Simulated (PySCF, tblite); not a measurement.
# C4H4BF3O: geometry, infrared bands and NMR shifts

Wanted: the infrared bands and NMR shifts of C4H4BF3O (`CC#CBOC(F)(F)F`), by calculation.

Computed with tblite 0.8.0 and PySCF 2.14.0, with density-fitted response routines of our own, on a single molecule in the gas phase. Atoms are numbered from 0 throughout.

## Step 1: Starting geometry

13 atoms, charge 0, multiplicity 1; geometry from: force field or distance geometry start.

Bonds of the start (Å): C0–C1 1.48, C1–C2 1.19, C2–B3 1.54, B3–O4 1.45, O4–C5 1.41, C5–F6 1.39, C5–F7 1.40, C5–F8 1.37, C0–H9 1.11, C0–H10 1.10, C0–H11 1.13, B3–H12 1.18.

## Step 2: Optimising the geometry with GFN2-xTB

The job: settings as JSON, then the geometry in Å.

```
{"job": {"kind": "relax", "xc": "GFN2-xTB", "basis": "xTB"}, "charge": 0, "multiplicity": 1}
C      2.826700     0.508300     0.529600
C      1.532200    -0.085600     0.144700
C      0.497900    -0.600600    -0.154200
B     -0.843800    -1.225300    -0.585000
O     -1.656300    -0.610000    -1.612200
C     -2.438900     0.355600    -0.950000
F     -1.619200     1.286100    -0.328000
F     -3.140400    -0.391000     0.000000
F     -3.320600     0.984200    -1.783700
H      3.605400     0.054300    -0.118900
H      2.730100     1.593600     0.367800
H      3.048300     0.318900     1.620700
H     -1.225800    -2.188200    -0.009900
```

On the command line:

```
> OMP_NUM_THREADS=1 python probes_run.py task.json out
```

The driver reads the jobs from task.json and runs them one after another.

Log:

```text
step      E/eV     max force
  0    -818.13460    3.355
  1    -818.41665    5.833
  2    -818.63004    3.687
  3    -818.74301    1.081
  4    -818.77940    0.570
  5    -818.81341    0.482
  6    -818.82741    0.466
  7    -818.85532    0.546
  8    -818.87484    0.465
  9    -818.88972    0.316
 10    -818.89941    0.294
 11    -818.91206    0.346
 12    -818.93055    0.443
 13    -818.95135    0.551
 14    -818.96597    0.357
 15    -818.97289    0.205
 16    -818.97729    0.214
 17    -818.98328    0.241
 18    -818.98910    0.208
 19    -818.99412    0.234
 20    -819.00006    0.258
 21    -819.01144    0.349
 22    -819.02888    0.760
 23    -819.04939    0.890
 24    -819.08017    0.494
 25    -819.08974    0.457
 26    -819.11508    0.427
 27    -819.13575    0.405
 28    -819.18189    0.512
 29    -819.20806    0.508
 30    -819.22920    0.551
 31    -819.24343    0.438
 32    -819.26181    0.291
 33    -819.27922    0.208
 34    -819.29054    0.394
 35    -819.29565    0.149
 36    -819.29963    0.140
 37    -819.30484    0.202
 38    -819.30857    0.177
 39    -819.31190    0.219
 40    -819.31546    0.219
 41    -819.31917    0.225
 42    -819.32162    0.139
 43    -819.32287    0.083
 44    -819.32372    0.087
 45    -819.32469    0.099
 46    -819.32570    0.097
 47    -819.32651    0.082
 48    -819.32716    0.066
 49    -819.32788    0.083
 50    -819.32881    0.101
 51    -819.32988    0.101
 52    -819.33091    0.083
 53    -819.33187    0.104
 54    -819.33299    0.117
 55    -819.33442    0.116
 56    -819.33606    0.117
 57    -819.33769    0.113
 58    -819.33934    0.109
 59    -819.34111    0.113
 60    -819.34275    0.120
 61    -819.34396    0.103
 62    -819.34481    0.070
 63    -819.34548    0.077
 64    -819.34609    0.067
 65    -819.34662    0.053
 66    -819.34699    0.046
 67    -819.34727    0.050
 68    -819.34759    0.061
 69    -819.34805    0.069
 70    -819.34861    0.064
 71    -819.34907    0.047
 72    -819.34932    0.036
 73    -819.34947    0.036
 74    -819.34967    0.046
 75    -819.35002    0.058
 76    -819.35052    0.067
 77    -819.35090    0.060
 78    -819.35122    0.054
 79    -819.35146    0.039
 80    -819.35161    0.027
 81    -819.35167    0.018
 82    -819.35168    0.011
 83    -819.35169    0.008
```

Step by step: (not every step is listed)

| step | energy from step 0 (eV) | largest force (eV/Å) |
| --- | --- | --- |
| 0 | 0.0000 | 3.3548 |
| 1 | -0.2821 | 5.8326 |
| 2 | -0.4954 | 3.6867 |
| 3 | -0.6084 | 1.0806 |
| 4 | -0.6448 | 0.5705 |
| 5 | -0.6788 | 0.4823 |
| 6 | -0.6928 | 0.4656 |
| 7 | -0.7207 | 0.5459 |
| 8 | -0.7402 | 0.4652 |
| 15 | -0.8383 | 0.2046 |
| 22 | -0.8943 | 0.7605 |
| 29 | -1.0735 | 0.5078 |
| 36 | -1.1650 | 0.1403 |
| 43 | -1.1883 | 0.0828 |
| 50 | -1.1942 | 0.1010 |
| 57 | -1.2031 | 0.1130 |
| 64 | -1.2115 | 0.0666 |
| 71 | -1.2145 | 0.0471 |
| 78 | -1.2166 | 0.0539 |
| 79 | -1.2169 | 0.0391 |
| 80 | -1.2170 | 0.0270 |
| 81 | -1.2171 | 0.0177 |
| 82 | -1.2171 | 0.0112 |
| 83 | -1.2171 | 0.0076 |

Close pairs (by a distance rule), those that changed most:

| bond | before (Å) | after (Å) | change (Å) |
| --- | --- | --- | --- |
| O4–C5 | 1.408 | 1.307 | -0.101 |
| B3–O4 | 1.447 | 1.371 | -0.076 |
| C5–F7 | 1.397 | 1.342 | -0.055 |
| C5–F6 | 1.387 | 1.342 | -0.045 |
| C2–B3 | 1.541 | 1.501 | -0.040 |
| C0–H11 | 1.129 | 1.090 | -0.040 |
| C0–C1 | 1.475 | 1.439 | -0.036 |
| C5–F8 | 1.367 | 1.343 | -0.023 |

The final coordinates are the input of the step that follows.

## Step 3: Harmonic vibrations with GFN2-xTB

The job: settings as JSON, then the geometry in Å.

```
{"job": {"kind": "ir", "xc": "GFN2-xTB", "basis": "xTB"}, "charge": 0, "multiplicity": 1}
C      2.660919     0.578918     0.485019
C      1.468138    -0.130660     0.103473
C      0.468778    -0.731835    -0.215364
B     -0.778833    -1.471609    -0.601451
O     -1.999882    -0.880888    -0.798163
C     -2.352159     0.376234    -0.728025
F     -1.418386     1.240451    -0.300675
F     -3.397186     0.535778     0.098971
F     -2.750649     0.837950    -1.924960
H      3.511811     0.215510    -0.090585
H      2.534156     1.646658     0.310039
H      2.856489     0.413769     1.544371
H     -0.807585    -2.629789    -0.761626
```

Log:

```text
mode    cm-1     km/mol
  1     -28.4      0.04
  2      20.8      0.14
  3      66.0      1.12
  4     109.9      1.35
  5     191.8      0.44
  6     242.4      0.78
  7     283.8      1.38
  8     348.2      2.16
  9     361.1      0.00
 10     406.8      0.80
 11     467.1      6.30
 12     531.2     66.68
 13     578.7     23.23
 14     630.5      2.94
 15     729.3     96.19
 16     750.2     15.90
 17     819.3     32.70
 18    1000.9      8.33
 19    1018.4     24.81
 20    1026.8     24.25
 21    1047.2    407.71
 22    1053.1    388.30
 23    1095.2    209.11
 24    1239.5    423.75
 25    1283.2    653.84
 26    1377.8      2.29
 27    1434.7      9.08
 28    1437.4     10.13
 29    2314.7    344.98
 30    2653.9     99.16
 31    3006.9     10.10
 32    3010.2     11.86
 33    3015.3     10.42
```

The strongest bands and the atoms that carry them (share of the mass-weighted mode):

| cm⁻¹ | km/mol | atoms |
| --- | --- | --- |
| 729 | 96.2 | H12 60 %, B3 34 % |
| 1047 | 407.7 | C5 76 %, F8 17 % |
| 1053 | 388.3 | C5 74 %, F7 18 % |
| 1095 | 209.1 | B3 18 %, C2 15 %, C0 13 %, H12 12 % |
| 1240 | 423.8 | C5 45 %, O4 29 % |
| 1283 | 653.8 | B3 44 %, O4 21 %, C2 10 % |
| 2315 | 345.0 | C1 52 %, C2 47 % |
| 2654 | 99.2 | H12 92 % |

## Step 4: Shielding tensors: PBE0/pcSseg-1

Same as in step 3 but for these lines:

```diff
@@ -1,2 +1,2 @@
-{"job": {"kind": "ir", "xc": "GFN2-xTB", "basis": "xTB"}, "charge": 0, "multiplicity": 1}
+{"job": {"kind": "nmr", "xc": "PBE0", "basis": "pcSseg-1"}, "charge": 0, "multiplicity": 1}
 C      2.660919     0.578918     0.485019
```

Level: GIAO PBE0/pcSseg-1 NMR shielding, non-relativistic, gas phase.

Log:

```text
coarse grid: 12256 points
cycle   1  E = -553.5337099472  dE =  1.574e+00  |g| = 1.059e+00  |ddm| = 3.546e+00
cycle   2  E = -553.3863962454  dE =  1.473e-01  |g| = 1.480e+00  |ddm| = 1.275e+00
cycle   3  E = -553.7259048162  dE = -3.395e-01  |g| = 1.018e-01  |ddm| = 6.985e-01
cycle   4  E = -553.7263718227  dE = -4.670e-04  |g| = 9.252e-02  |ddm| = 1.378e-01
cycle   5  E = -553.7284407128  dE = -2.069e-03  |g| = 2.550e-02  |ddm| = 7.327e-02
cycle   6  E = -553.7285874261  dE = -1.467e-04  |g| = 2.681e-03  |ddm| = 2.096e-02
cycle   7  E = -553.7285884315  dE = -1.005e-06  |g| = 1.314e-03  |ddm| = 2.154e-03
final grid: 123552 points
cycle   8  E = -553.8097244884  dE = -4.842e-05  |g| = 7.355e-03  |ddm| = 3.396e-02
cycle   9  E = -553.8097195754  dE =  4.913e-06  |g| = 9.389e-03  |ddm| = 1.122e-02
cycle  10  E = -553.8097348469  dE = -1.527e-05  |g| = 1.164e-03  |ddm| = 5.537e-03
cycle  11  E = -553.8097350946  dE = -2.477e-07  |g| = 5.922e-04  |ddm| = 1.191e-03
cycle  12  E = -553.8097351732  dE = -7.863e-08  |g| = 1.721e-04  |ddm| = 4.632e-04
cycle  13  E = -553.8097351796  dE = -6.352e-09  |g| = 4.339e-05  |ddm| = 1.229e-04
cycle  14  E = -553.8097351799  dE = -3.365e-10  |g| = 1.213e-05  |ddm| = 3.407e-05
converged SCF energy = -553.8097351799

GIAO shielding tensors (ppm)
atom      isotropic    diamagn.    paramagn.     s11        s22        s33       span
  0 C      180.176     252.590     -72.413    171.847    173.230    195.452     23.606
  1 C       57.362     274.190    -216.828    -28.423     -2.827    203.336    231.760
  2 C       96.269     258.908    -162.638      7.648     11.903    269.257    261.610
  3 B       67.150     197.810    -130.660     20.100     72.431    108.919     88.819
  4 O      115.044     390.354    -275.311      5.833     92.982    246.316    240.484
  5 C       56.996     238.185    -181.188     51.888     58.140     60.961      9.073
  6 F      239.753     479.769    -240.016    165.683    209.984    343.591    177.908
  7 F      230.185     469.058    -238.872    159.185    181.233    350.138    190.952
  8 F      228.496     468.984    -240.488    157.401    177.985    350.101    192.700
  9 H       29.396      26.602       2.794     24.599     27.448     36.142     11.544
 10 H       29.435      30.398      -0.963     24.238     28.313     35.754     11.516
 11 H       29.403      28.424       0.980     24.878     27.430     35.902     11.024
 12 H       27.119      29.536      -2.417     24.378     26.901     30.078      5.700
```

It took 47 s on 1 thread of Arm Neoverse N1, shared host; peak memory 0.76 GiB.

The references, computed at this level on geometries of the same kind, shield at (ppm): ¹H TMS 31.72, ¹³C TMS 186.9, ¹⁹F CFCl3 170.9, ¹⁷O H2O 336.1, ¹¹B BF3·OEt2 100.1. Their shielding less the atom's gives the shift. The references are single molecules in the gas phase, so shifts against H2O, NH3, PH3, H3PO4 or CFCl3 are not on the usual liquid scales and can be off by tens of ppm. Atoms listed in one row are averaged.

| atoms | environment | σ (ppm) | δ (ppm) | δ scaled to CDCl3 |
| --- | --- | --- | --- | --- |
| C5 | CF3 carbon | 57.0 | 129.9 | 124.9 |
| C1 | alkyne carbon | 57.4 | 129.6 | 124.5 |
| C2 | alkyne carbon | 96.3 | 90.7 | 86.6 |
| C0 | propargylic methyl carbon | 180.2 | 6.7 | 4.7 |
| H12 | hydrogen on a boron bonded to C, O | 27.12 | 4.60 | – |
| H9, H10, H11 | hydrogen on a propargylic methyl carbon | 29.41 | 2.31 | 2.28 |
| B3 | boron bonded to C, O, H | 67.2 | 32.9 | – |
| O4 | oxygen bonded to C, B | 115.0 | 221.0 | – |
| F6, F7, F8 | fluorine of an OCF3 group | 232.8 | -61.9 | – |

The scaled column applies a straight-line fit of computed shieldings to shifts measured in CDCl3, and one for carbons that bear F (root-mean-square error 0.16 ppm for H, 1.9 ppm for C).

The run also stored atomic charges by several schemes (e):

| atoms | Mulliken | IAO | Hirshfeld | ESP fit |
| --- | --- | --- | --- | --- |
| C0 | -0.16 | -0.44 | -0.09 | -0.59 |
| C1 | -0.16 | 0.06 | 0.01 | 0.45 |
| C2 | -0.27 | -0.22 | -0.16 | -0.79 |
| B3 | 0.38 | 0.26 | 0.21 | 0.89 |
| O4 | -0.45 | -0.34 | -0.15 | -0.55 |
| C5 | 0.97 | 0.96 | 0.32 | 0.90 |
| F6, F7, F8 | -0.26 | -0.28 | -0.10 | -0.24 |

Mayer bond orders: C0–C1 1.18, C1–C2 2.53, C2–B3 1.13, B3–O4 1.05, O4–C5 1.06, C5–F6 1.01, C5–F7 1.03, C5–F8 1.02.

The fields below are evaluated on a grid from the run's orbitals.

Frontier orbitals at PBE0/pcSseg-1, with the share of their density that lies nearest to each atom:

| orbital | energy (eV) | lies on |
| --- | --- | --- |
| HOMO | -8.08 | C1, C2 about 40 % each |
| LUMO | -1.80 | B3 40 %; C1 23 %; C2 10 % |

ELF in a plane through or near 9 of the atoms.

Ten even steps from '0' (0.00) to '9' (1.00):
```
0000000000000000000000000000
0000000000000000000000000000
0000000000000001210000000000
0000000000000059998200000000
0000000000000079999500000000
0000000000110059999100000000
0000000003554445782010000000
0000011026786693836784000000
0000245246683586283585000000
0000367486848574166660000000
0000145838678510025330000000
0000015984243017875441000000
0000028995000038446320000000
0000039997000026885000000000
0000002751000002453000000000
0000000000000000010000000000
0000000000000000000000000000
0000000000000000000000000000
0000000000000000000000000000
0000000000000000000000000000
```
The map spans 12.1 Å across and 10.3 Å up, centred on the molecule. Atoms in the plane (x, y in Å): C0 (-2.8, -0.3), C1 (-1.5, 0.3), C2 (-0.4, 0.8), B3 (1.0, 1.4), O4 (2.2, 0.7), C5 (2.4, -0.6), F6 (1.3, -1.4), H10 (-2.7, -1.3), H12 (1.2, 2.5).

On the surface of density 0.002 e/bohr³ the electrostatic potential runs from -0.66 V near F7 to 1.29 V near B3.

## Step 5: Outcome

| quantity | value |
| --- | --- |
| strongest single infrared mode (GFN2-xTB) | 1283 cm⁻¹, 654 km/mol |
| zero-point energy (GFN2-xTB) | 48.0 kcal/mol |
| ¹³C shifts against TMS (PBE0/pcSseg-1) | 129.9, 129.6, 90.7, 6.7 ppm |
| ¹H shifts against TMS (PBE0/pcSseg-1, means over atoms taken as alike) | 4.60, 2.31 ppm |
| ¹¹B shifts against BF3·OEt2 (PBE0/pcSseg-1) | 32.9 ppm |
| ¹⁷O shifts against H2O (PBE0/pcSseg-1) | 221.0 ppm |
| ¹⁹F shifts against CFCl3 (PBE0/pcSseg-1, means over atoms taken as alike) | -61.9 ppm |
| surface potential, least and greatest | -0.66 V and 1.29 V |

Relaxing lowered the energy by 1.217 eV in 83 steps; the close pair that moved most is O4–C5, from 1.408 to 1.307 Å. The lowest mode is imaginary (28i cm⁻¹), so the xTB geometry is not a minimum. The strongest single mode, at 1283 cm⁻¹, is carried by B3, O4, C2. GFN2-xTB is a fitted tight-binding method: band positions and strengths are rough. Its intensities can rank the bands wrongly. At PBE0/pcSseg-1: The largest span, 262 ppm, is at C2, where the paramagnetic term is -163 ppm. At PBE0/pcSseg-1, counted by nearest atom on the grid, the HOMO lies on C1, C2 about 40 % each, the LUMO on B3 40 %; C1 23 %.
